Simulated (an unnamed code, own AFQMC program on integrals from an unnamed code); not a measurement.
# WH (quartet): quantum Monte Carlo beside coupled cluster at distance W1–H2 = 3.126 Å, def2-TZVP, part 2 of 2

unnamed code, Gaussian basis, and an in-house AFQMC program on its integrals; all values are calculated; def2-TZVP, frozen cores.

**12. Phaseless AFQMC, CISD trial on ROHF**

It reads the integrals that the CCSD(T) run on this determinant wrote.

Started as:

```bash
$ afqmc ham --method phaseless --trial cisd --walkers 60 --populations 1 --least-time 40 --time-step 0.005 --steps-per-block 50 --equilibration-blocks 40 --max-blocks 300 --target-error 0.00064 --factor-cut 1e-05 --start spin_pure --seed 515 --release-times 0.24,0.6,1.2,2,3,4.2 --release-step 0.04 --release-every 4 --taylor-order 6
```

The log of the run:

```text
orbitals 42  electrons 5 2  factors 303 of 420
reference energy -66.71683673 Eh
CCSD correlation -0.18814198 Eh in 28 cycles, weight of the determinant in the CISD state 0.3009
energy of the start -66.904981 Eh
 block  time / (1/Eh)  mean weight  energy / Eh
     1     0.250  0.9989  -66.901553
     2     0.500  1.0002  -66.901512
     3     0.750  1.0010  -66.901506
     4     1.000  0.9985  -66.902397
     5     1.250  0.9991  -66.903516
     6     1.500  0.9997  -66.904971
     7     1.750  0.9994  -66.905697
     8     2.000  0.9998  -66.902616
     9     2.250  1.0004  -66.900379
    10     2.500  0.9997  -66.901223
    17     4.250  1.0015  -66.906722
    25     6.250  0.9988  -66.906170
    33     8.250  1.0008  -66.902997
    41    10.250  1.0011  -66.913536
    49    12.250  1.0010  -66.917032
    57    14.250  1.0017  -66.906912
    65    16.250  1.0013  -66.904024
    73    18.250  1.0005  -66.906749
    81    20.250  1.0006  -66.894900
    89    22.250  1.0008  -66.897926
    97    24.250  1.0001  -66.903143
   105    26.250  1.0009  -66.908640
   113    28.250  0.9993  -66.895727
   121    30.250  0.9989  -66.907226
   129    32.250  1.0014  -66.907601
   137    34.250  1.0015  -66.900675
   145    36.250  1.0006  -66.916427
   153    38.250  0.9985  -66.900053
   161    40.250  1.0021  -66.893697
   169    42.250  1.0026  -66.891511
   177    44.250  0.9991  -66.893101
   185    46.250  1.0015  -66.896206
   193    48.250  1.0007  -66.905428
   201    50.250  0.9991  -66.917428
   209    52.250  0.9995  -66.893024
   217    54.250  1.0076  -66.896129
   225    56.250  0.9988  -66.915714
   233    58.250  0.9987  -66.927554
   241    60.250  1.0004  -66.899896
   249    62.250  1.0007  -66.894287
   257    64.250  0.9998  -66.885856
   265    66.250  1.0004  -66.909634
   273    68.250  1.0020  -66.901694
   281    70.250  1.0007  -66.903899
   289    72.250  0.9993  -66.905095
   297    74.250  1.0003  -66.902296
   305    76.250  1.0014  -66.898751
   313    78.250  1.0011  -66.903290
   321    80.250  0.9990  -66.905894
   329    82.250  1.0020  -66.904249
   337    84.250  0.9991  -66.912429
blocks merged  error / Eh  count
     1  0.000544  300
     2  0.000675  150
     4  0.000877  75
     8  0.001139  37
    16  0.001386  18
    32  0.001399  9
released: time / (1/Eh)  energy / Eh  error  mean overlap
  0.24  -66.905662  0.001316  1.0056
  0.60  -66.906352  0.001051  1.0118
  1.20  -66.908142  0.001485  1.0071
  2.00  -66.909798  0.001894  1.0403
  3.00  -66.912261  0.002174  1.0104
  4.20  -66.906829  0.004708  1.0096
energy -66.904108 +/- 0.001386 Eh
```

Energy -1820.5535 ± 0.0377 eV. Caveats: constraint bias not in the error; error above the target.

**13. Phaseless AFQMC, single-determinant trial on ROHF**

It reads the integrals that the CCSD(T) run on this determinant wrote.

Started as:

```bash
$ afqmc ham --method phaseless --trial hf --walkers 120 --populations 1 --least-time 40 --time-step 0.005 --steps-per-block 20 --equilibration-blocks 160 --max-blocks 600 --target-error 0.0019200000000000003 --factor-cut 1e-05 --start spin_pure --seed 3123 --taylor-order 6
```

The log of the run:

```text
orbitals 42  electrons 5 2  factors 303 of 420
reference energy -66.71683673 Eh
CCSD correlation -0.18814198 Eh in 28 cycles, weight of the determinant in the CISD state 0.3009
energy of the start -66.716836 Eh
 block  time / (1/Eh)  mean weight  energy / Eh
     1     0.100  1.0003  -66.734443
     2     0.200  1.0014  -66.747623
     3     0.300  1.0006  -66.759926
     4     0.400  1.0004  -66.769434
     5     0.500  1.0001  -66.779412
     6     0.600  0.9998  -66.787653
     7     0.700  1.0008  -66.792867
     8     0.800  0.9998  -66.806882
     9     0.900  1.0008  -66.809767
    10     1.000  1.0004  -66.809535
    20     2.000  1.0007  -66.820241
    39     3.900  0.9984  -66.858108
    58     5.800  1.0008  -66.861070
    77     7.700  0.9992  -66.880844
    96     9.600  0.9945  -66.872595
   115    11.500  1.0013  -66.904379
   134    13.400  1.0001  -66.877714
   153    15.300  1.0019  -66.874170
   172    17.200  0.9991  -66.888360
   191    19.100  0.9986  -66.844447
   210    21.000  0.9992  -66.845899
   229    22.900  0.9997  -66.867000
   248    24.800  0.9971  -66.857753
   267    26.700  1.0011  -66.859418
   286    28.600  0.9993  -66.847420
   305    30.500  1.0037  -66.879015
   324    32.400  1.0020  -66.863389
   343    34.300  0.9982  -66.853589
   362    36.200  1.0005  -66.891860
   381    38.100  1.0027  -66.835184
   400    40.000  1.0019  -66.856356
   419    41.900  1.0000  -66.854964
   438    43.800  1.0016  -66.863958
   457    45.700  1.0014  -66.854236
   476    47.600  0.9987  -66.823647
   495    49.500  1.0001  -66.882531
   514    51.400  1.0016  -66.827254
   533    53.300  1.0008  -66.820898
   552    55.200  1.0017  -66.844028
   571    57.100  1.0002  -66.852281
   590    59.000  1.0025  -66.851550
   609    60.900  1.0020  -66.866554
   628    62.800  1.0006  -66.846405
   647    64.700  1.0000  -66.875706
   666    66.600  0.9993  -66.850315
   685    68.500  1.0004  -66.875829
   704    70.400  1.0002  -66.865338
   723    72.300  0.9997  -66.858527
   742    74.200  1.0019  -66.838516
blocks merged  error / Eh  count
     1  0.000878  600
     2  0.001123  300
     4  0.001455  150
     8  0.001754  75
    16  0.002004  37
    32  0.002050  18
    64  0.002622  9
energy -66.859340 +/- 0.002050 Eh
```

Energy -1819.3353 ± 0.0558 eV. Caveats: constraint bias not in the error.

**14. All levels side by side**

On the ROHF determinant, counted from CCSDT(Q) (a yardstick, not exact):

```csv
level,energy (eV),from CCSDT(Q) (meV),statistical error (meV)
HF,-1815.4576,+5401.2,
MP2,-1818.4040,+2454.9,
CCSD,-1820.5772,+281.6,
CCSD(T),-1820.7960,+62.9,
CCSDT(Q),-1820.8588,0.0,
"Phaseless AFQMC, CISD trial, step 0.005, 60 walkers",-1820.5535,+305.3,37.7
"Phaseless AFQMC, single-determinant trial, step 0.005, 120 walkers",-1819.3353,+1523.5,55.8
```

The functionals' totals stand on their own zeros and serve differences with other points: PBE -1835.594 eV; r2SCAN -1835.912 eV; PBE0 -1834.501 eV; B3LYP -1835.564 eV; wB97M-V -1832.186 eV; B2PLYP -1829.240 eV.

**15. Summary of results**

This closing draws on all 2 parts.

```
                                                       quantity               value
                                  CCSD(T) on ROHF from CCSDT(Q)           +62.9 meV
              Phaseless AFQMC, CISD trial on ROHF from CCSDT(Q)   +305.3 ± 37.7 meV
Phaseless AFQMC, single-determinant trial on ROHF from CCSDT(Q)  +1523.5 ± 55.8 meV
```

On ROHF the phaseless walk with the CISD trial lies +305.3 meV from CCSDT(Q), 8 times its error bar. A single-determinant trial moves the result by +1218.2 meV. Error bars are statistical and leave out the constraint, the time step and what remains of the start. W carries a core potential, and spin-orbit coupling is left out.
